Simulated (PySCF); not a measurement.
**CH4O2Se (SMILES C[Se](=O)O): PBE/aug-cc-pVDZ**

What is the vertical singlet–triplet gap of CH4O2Se at PBE/aug-cc-pVDZ? The job is set up through a Python script.

Program for the calculation: PySCF 2.14.0.

## (1) Starting point

CH4O2Se has 8 atoms, charge 0, and is taken as a singlet. SMILES: `C[Se](=O)O`. The shape comes from GFN2-xTB, which is rough for such elements, and wasn't checked as a minimum. This is one conformer, not always the lowest.

Bond lengths: C1–Se2 1.965 Å, Se2–O3 1.587 Å, Se2–O4 1.810 Å, C1–H5 1.087 Å, C1–H6 1.084 Å, C1–H7 1.087 Å, O4–H8 0.963 Å. Angles: C1–Se2–O3 103.9°, C1–Se2–O4 95.6°, O3–Se2–O4 101.5°, Se2–C1–H5 108.4°, Se2–C1–H6 108.7°, Se2–C1–H7 107.3°, Se2–O4–H8 106.0°, H5–C1–H6 110.6°, H5–C1–H7 110.3°, H6–C1–H7 111.4°.

## (2) A single-point energy at PBE/aug-cc-pVDZ

Contents of run.py:

```python
from pyscf import gto, dft

mol = gto.M(
    atom=[
    ('C', (0.351780, 0.972630, -0.448290)),
    ('Se', (0.096800, -0.253260, 1.066440)),
    ('O', (1.103100, -1.443230, 0.767020)),
    ('O', (-1.467030, -0.945000, 0.472690)),
    ('H', (1.220910, 1.592900, -0.245680)),
    ('H', (-0.537050, 1.583550, -0.555110)),
    ('H', (0.521750, 0.362730, -1.332110)),
    ('H', (-1.290260, -1.870320, 0.275050)),
],
    max_memory=1860,
    basis='aug-cc-pvdz',
    verbose=3,
)

mf = dft.RKS(mol, xc='pbe')
mf.conv_tol = 1e-10
mf.grids.level = 7
mf.kernel()
if not mf.converged:
    mf = mf.newton().run(mf.mo_coeff, mf.mo_occ)

etot = mf.e_tot
print('E(%s) = %.9f' % ('PBE', etot))
```

On the command line:

```
OMP_NUM_THREADS=1 python run.py
```

What it wrote:

```text
converged SCF energy = -2591.8954725795
E(PBE) = -2591.895472580
```

It took 92 s on 1 thread of Arm Neoverse V1, shared host; peak memory 0.96 GiB.

## (3) The triplet

Contents of job.py:

```python
from pyscf import gto, dft

mol = gto.M(
    atom=[
    ('C', (0.351780, 0.972630, -0.448290)),
    ('Se', (0.096800, -0.253260, 1.066440)),
    ('O', (1.103100, -1.443230, 0.767020)),
    ('O', (-1.467030, -0.945000, 0.472690)),
    ('H', (1.220910, 1.592900, -0.245680)),
    ('H', (-0.537050, 1.583550, -0.555110)),
    ('H', (0.521750, 0.362730, -1.332110)),
    ('H', (-1.290260, -1.870320, 0.275050)),
],
    basis='aug-cc-pvdz',
    verbose=3,
    max_memory=1860,
    spin=2,
)

myscf = dft.UKS(mol, xc='pbe')
myscf.grids.level = 7
myscf.conv_tol = 1e-10
myscf.kernel()
if not myscf.converged:
    myscf = myscf.newton().run(myscf.mo_coeff, myscf.mo_occ)

e_final = myscf.e_tot
print('E(%s) = %.9f' % ('PBE', e_final))
```

On the command line:

```
OMP_NUM_THREADS=1 python job.py
```

What it wrote:

```text
WARN: HOMO -0.0954305195844731 >= LUMO -0.298986029005281

WARN: HOMO -0.0364863238854425 >= LUMO -0.0520999517595238

WARN: HOMO -0.0934393793065489 >= LUMO -0.228392768052324

WARN: HOMO -0.0870913340634201 >= LUMO -0.208854978036655

WARN: HOMO -0.0714869690389621 >= LUMO -0.220409943972739

WARN: HOMO -0.0833817225625362 >= LUMO -0.223433628377538

WARN: HOMO -0.0824494053767562 >= LUMO -0.225784831552633

WARN: HOMO -0.0808228133544953 >= LUMO -0.223366615694448

WARN: HOMO -0.0815298616347508 >= LUMO -0.223864399192346

WARN: HOMO -0.0812839038907445 >= LUMO -0.223617216268154

WARN: HOMO -0.0813678683226939 >= LUMO -0.223704623222242

WARN: HOMO -0.0813497805746835 >= LUMO -0.223693735770468

WARN: HOMO -0.0813527934340899 >= LUMO -0.223696715329863

WARN: HOMO -0.0813519791269424 >= LUMO -0.223695471727234

WARN: HOMO -0.0813524406248796 >= LUMO -0.223696213971347

WARN: HOMO -0.0813518984119113 >= LUMO -0.223695061931239

converged SCF energy = -2591.74606079495  <S^2> = 2.0032673  2S+1 = 3.0021774
E(PBE) = -2591.746060795
```

It took 3.2 min on 1 thread of Arm Neoverse V1, shared host; peak memory 0.98 GiB.

## (4) Summary of results

Level: PBE/aug-cc-pVDZ.

```
                                        quantity           value
                           singlet: total energy  -2591.89547 Eh
                          singlet: dipole moment          2.27 D
                            singlet: HOMO energy        -6.02 eV
                            singlet: LUMO energy        -1.80 eV
                          singlet: HOMO–LUMO gap         4.23 eV
                           triplet: total energy  -2591.74606 Eh
                          triplet: dipole moment          2.38 D
     triplet: HOMO energy (highest over α and β)        -2.21 eV
                                   triplet: ⟨S²⟩           2.003
vertical energy of the triplet above the singlet        4.066 eV
```

What this shows: At this shape the triplet lies 4.07 eV (392 kJ/mol) above the singlet. Mulliken charges (singlet) run from -0.82 on O3 to +1.41 on Se2; in a basis this large or diffuse they mean little.
